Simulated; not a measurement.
# BaIrO3: the cost of one run

Method: DFT PBE+D3(BJ), scalar-relativistic, plane waves, PAW.

### 1 The structure to begin with

It takes space group Pm-3m (No. 221, cubic). Conventional cell: a = 4.101 Å, b = 4.101 Å, c = 4.101 Å, α = 90.00°, β = 90.00°, γ = 90.00°. Around Ba (site symmetry m-3m) lie 12 O at 2.90 Å. Ir (site symmetry m-3m) has 6 O at 2.05 Å as nearest neighbours. O (site symmetry 4/mmm) is surrounded by 2 Ir at 2.05 Å and 4 Ba at 2.90 Å.

Coordinates:

```
CELL_PARAMETERS angstrom
4.10090 0.00000 0.00000
0.00000 4.10090 0.00000
0.00000 0.00000 4.10090
ATOMIC_POSITIONS crystal
Ba 0.50000 0.50000 0.50000
Ir 0.00000 0.00000 0.00000
O 0.50000 0.00000 0.00000
O 0.00000 0.50000 0.00000
O 0.00000 0.00000 0.50000
```

Source of the structure: the Crystallography Open Database.

(A quick probe on a coarse mesh, which set the mesh and smearing, is not shown.)

### 3 Relaxing cell and atoms

File input.yaml:

```yaml
crystal:
  lattice:
    - [4.1009, 0.0, 0.0]
    - [0.0, 4.1009, 0.0]
    - [0.0, 0.0, 4.1009]
  atoms:
    - { symbol: Ba, position: [0.5, 0.5, 0.5] }
    - { symbol: Ir, position: [0.0, 0.0, 0.0], spin: 0.43 }
    - { symbol: O, position: [0.5, 0.0, 0.0], spin: 0.11 }
    - { symbol: O, position: [0.0, 0.5, 0.0], spin: 0.11 }
    - { symbol: O, position: [0.0, 0.0, 0.5], spin: 0.11 }
basis:
  ecutwfc: 420
kpoints:
  mp_grid: { grid: [8, 8, 8] }
hamiltonian:
  xc: pbe
  dispersion: d3bj
scf:
  occupations: { method: gaussian, width: 0.1 }
output:
  forces: true
  stress: true
  eigenvalues: true
  populations: true
magnetization:
  spin_polarized: true
relax:
  adjacent_minimum: "off"
  f_tol: 0.02
  max_steps: 70
  cell: { stress_tol: 0.1 }
```

The run is started by

```console
$ dft run input.yaml --threads 2 --pin off --max-ram 5120MiB --backend cpu --events-out ev --progress --plain --runs-dir out
```

Q: Estimate wall time and peak memory on 2 threads of Arm Neoverse V1, shared host.

About 42 s, with a peak of 0.44 GiB.
